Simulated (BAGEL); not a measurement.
# B3LYP/6-31G(d) (density fitting with qzvpp-jkfit, spherical functions) run of C2H6Be (BeMe2)

What is the energy change on altering one bond length of C2H6Be (BeMe2) at B3LYP/6-31G* (density fitting with qzvpp-jkfit, spherical functions)? 

The calculation is run with BAGEL 1.2.2.

9 further runs of the same task are left out: 9 set aside as unsound or not needed. Runs told in other sessions of the task aren't counted.

### Step 1. Starting point

C2H6Be: 9 atoms, total charge 0, spin state singlet. SMILES: `[CH3][Be][CH3]`. The shape comes from GFN2-xTB, which is rough for such elements, and wasn't checked as a minimum.

Bond lengths: Be1–C2 1.725 Å, Be1–C6 1.726 Å, C2–H3 1.090 Å, C2–H4 1.091 Å, C2–H5 1.091 Å, C6–H7 1.091 Å, C6–H8 1.091 Å, C6–H9 1.091 Å. Some angles: C2–Be1–C6 178.8°, Be1–C2–H3 114.4°, Be1–C2–H4 114.2°, Be1–C2–H5 113.7°, Be1–C6–H7 113.9°, Be1–C6–H8 113.8°, Be1–C6–H9 114.4°, H3–C2–H4 104.5°, H3–C2–H5 104.5°, H4–C2–H5 104.5°.

### Step 2. The energy at B3LYP/6-31G(d) (density fitting with qzvpp-jkfit, spherical functions)

Input file input.json:

```json
{ "bagel": [

{
  "title": "molecule",
  "basis": "6-31gs.json",
  "df_basis": "qzvpp-jkfit",
  "angstrom": true,
  "geometry": [
    { "atom": "Be", "xyz": [    0.008510,    0.018740,    0.000650 ] },
    { "atom": "C", "xyz": [   -0.002660,   -0.011300,    1.725210 ] },
    { "atom": "H", "xyz": [   -0.430930,    0.877970,    2.187650 ] },
    { "atom": "H", "xyz": [    0.985420,   -0.104880,    2.177250 ] },
    { "atom": "H", "xyz": [   -0.573860,   -0.840100,    2.144860 ] },
    { "atom": "C", "xyz": [    0.004860,    0.017210,   -1.725380 ] },
    { "atom": "H", "xyz": [   -0.992910,    0.014990,   -2.165590 ] },
    { "atom": "H", "xyz": [    0.500080,   -0.848640,   -2.166390 ] },
    { "atom": "H", "xyz": [    0.501490,    0.876000,   -2.178250 ] }
  ]
},
{ "title": "ks", "xc_func": "b3lyp" },
{ "title": "print", "file": "orbitals.molden", "orbitals": true }

]}
```

The basis set 6-31G* is read from a file made from the Basis Set Exchange's data (not shown).

Command:

```
$ BAGEL_NUM_THREADS=1 BAGEL input.json > input.out
```

Output:

```text
* using 1 threads per process

  ===============================================================
  ===============================================================

  *** Geometry ***

  { "atom" : "Be", "xyz" : [      0.016082,      0.035413,      0.001228 ] },
  { "atom" : "C", "xyz" : [     -0.005027,     -0.021354,      3.260174 ] },
  { "atom" : "H", "xyz" : [     -0.814340,      1.659123,      4.134059 ] },
  { "atom" : "H", "xyz" : [      1.862174,     -0.198194,      4.114406 ] },
  { "atom" : "H", "xyz" : [     -1.084438,     -1.587559,      4.053198 ] },
  { "atom" : "C", "xyz" : [      0.009184,      0.032522,     -3.260496 ] },
  { "atom" : "H", "xyz" : [     -1.876328,      0.028327,     -4.092372 ] },
  { "atom" : "H", "xyz" : [      0.945014,     -1.603697,     -4.093884 ] },
  { "atom" : "H", "xyz" : [      0.947679,      1.655400,     -4.116296 ] },

  Number of auxiliary basis functions:      309

  Since a DF basis is specified, we compute 2- and 3-index integrals:
    o Being stored without compression. Storage requirement is 0.007 GB

  Number of basis functions:       54
  Number of electrons      :       22

    * METHOD: MOLECULE                             0.07

  *** Kohn-Sham DFT ***

    * Removing 15316 points whose weight is below 1.00e-10
    * Grid points: 118838

  === Nuclear Repulsion ===
    50.6555361719

       - DIIS with orbital gradients will be used.

  === KS iteration (b3lyp / 6-31gs.json) ===
      0        -81.07820404          0.13647658           0.17
      1        -86.62823039          0.10962748           0.17
      2        -88.26894355          0.13634629           0.17
      3        -94.39982543          0.02644047           0.17
      4        -94.54040130          0.01313656           0.17
      5        -94.57299985          0.00535945           0.17
      6        -94.57917457          0.00101231           0.17
      7        -94.57940083          0.00012714           0.17
      8        -94.57940404          0.00004298           0.17
      9        -94.57940444          0.00000372           0.17
     10        -94.57940445          0.00000060           0.17
     11        -94.57940445          0.00000025           0.17
     12        -94.57940445          0.00000003           0.17
     13        -94.57940445          0.00000000           0.17
    * SCF iteration converged.

    * Permanent dipole moment:
           (   -0.003136,    -0.005937,    -0.001258) a.u.

    * METHOD: KS                                   2.77

    * METHOD: PRINT                                0.01

  ===============================================================
```

It took 3 s on 1 thread of Arm Neoverse V2, shared host; peak memory 0.29 GiB.

### Step 3. The distorted shape

Input file job.json:

```json
{ "bagel": [

{
  "title": "molecule",
  "basis": "6-31gs.json",
  "df_basis": "qzvpp-jkfit",
  "angstrom": true,
  "geometry": [
    { "atom": "Be", "xyz": [    0.014095,    0.033760,   -0.861643 ] },
    { "atom": "C", "xyz": [   -0.002660,   -0.011300,    1.725210 ] },
    { "atom": "H", "xyz": [   -0.430930,    0.877970,    2.187650 ] },
    { "atom": "H", "xyz": [    0.985420,   -0.104880,    2.177250 ] },
    { "atom": "H", "xyz": [   -0.573860,   -0.840100,    2.144860 ] },
    { "atom": "C", "xyz": [    0.010445,    0.032230,   -2.587673 ] },
    { "atom": "H", "xyz": [   -0.987325,    0.030010,   -3.027883 ] },
    { "atom": "H", "xyz": [    0.505665,   -0.833620,   -3.028683 ] },
    { "atom": "H", "xyz": [    0.507075,    0.891020,   -3.040543 ] }
  ]
},
{
  "title": "ks",
  "xc_func": "b3lyp"
},
{
  "title": "print",
  "file": "orbitals.molden",
  "orbitals": true
}

]}
```

The basis set 6-31G* is read from a file made from the Basis Set Exchange's data (not shown).

Command:

```
$ BAGEL_NUM_THREADS=1 BAGEL job.json > job.out
```

Output:

```text
* using 1 threads per process

  ===============================================================
  ===============================================================

  *** Geometry ***

  { "atom" : "Be", "xyz" : [      0.026636,      0.063797,     -1.628269 ] },
  { "atom" : "C", "xyz" : [     -0.005027,     -0.021354,      3.260174 ] },
  { "atom" : "H", "xyz" : [     -0.814340,      1.659123,      4.134059 ] },
  { "atom" : "H", "xyz" : [      1.862174,     -0.198194,      4.114406 ] },
  { "atom" : "H", "xyz" : [     -1.084438,     -1.587559,      4.053198 ] },
  { "atom" : "C", "xyz" : [      0.019738,      0.060906,     -4.889993 ] },
  { "atom" : "H", "xyz" : [     -1.865774,      0.056711,     -5.721870 ] },
  { "atom" : "H", "xyz" : [      0.955568,     -1.575313,     -5.723381 ] },
  { "atom" : "H", "xyz" : [      0.958233,      1.683784,     -5.745794 ] },

  Number of auxiliary basis functions:      309

  Since a DF basis is specified, we compute 2- and 3-index integrals:
    o Being stored without compression. Storage requirement is 0.007 GB

  Number of basis functions:       54
  Number of electrons      :       22

    * METHOD: MOLECULE                             0.07

  *** Kohn-Sham DFT ***

    * Removing 14301 points whose weight is below 1.00e-10
    * Grid points: 119853

  === Nuclear Repulsion ===
    45.4468324213

       - DIIS with orbital gradients will be used.

  === KS iteration (b3lyp / 6-31gs.json) ===
      0        -80.95869951          0.12920402           0.17
      1        -85.67050296          0.10286613           0.17
      2        -87.89467580          0.13034721           0.17
      3        -94.02309494          0.03703846           0.17
      4        -94.41997972          0.01791929           0.17
      5        -94.42881914          0.01555931           0.17
      6        -94.48279253          0.00613785           0.17
      7        -94.49115850          0.00174212           0.17
      8        -94.49193250          0.00011580           0.17
      9        -94.49193493          0.00002399           0.17
     10        -94.49193507          0.00000187           0.17
     11        -94.49193507          0.00000050           0.17
     12        -94.49193507          0.00000018           0.17
     13        -94.49193507          0.00000005           0.17
     14        -94.49193507          0.00000000           0.17
    * SCF iteration converged.

    * Permanent dipole moment:
           (   -0.004785,    -0.011625,     0.569046) a.u.

    * METHOD: KS                                   2.95

    * METHOD: PRINT                                0.01

  ===============================================================
```

Run time: 3.3 s. Hardware: 1 thread of Arm Neoverse V2, shared host; peak memory 0.3 GiB.

### Step 4. Outcome

Level: B3LYP/6-31G* (density fitting with qzvpp-jkfit, spherical functions).

| quantity | value |
| --- | --- |
| first shape: total energy | -94.57940 Eh |
| first shape: dipole moment | 0.02 D |
| first shape: HOMO energy | -7.61 eV |
| first shape: LUMO energy | 0.50 eV |
| first shape: HOMO–LUMO gap | 8.11 eV |
| distorted shape: total energy | -94.49194 Eh |
| distorted shape: dipole moment | 1.45 D |
| distorted shape: HOMO energy | -6.14 eV |
| distorted shape: LUMO energy | -0.36 eV |
| distorted shape: HOMO–LUMO gap | 5.78 eV |
| energy change with the Be1–C2 bond stretched from 1.725 to 2.587 Å | 2.380 eV |

What this shows: With the Be1–C2 bond stretched from 1.725 to 2.587 Å the energy rises by 2.38 eV (230 kJ/mol). The first shape isn't relaxed at this level, so the change isn't measured from a minimum.
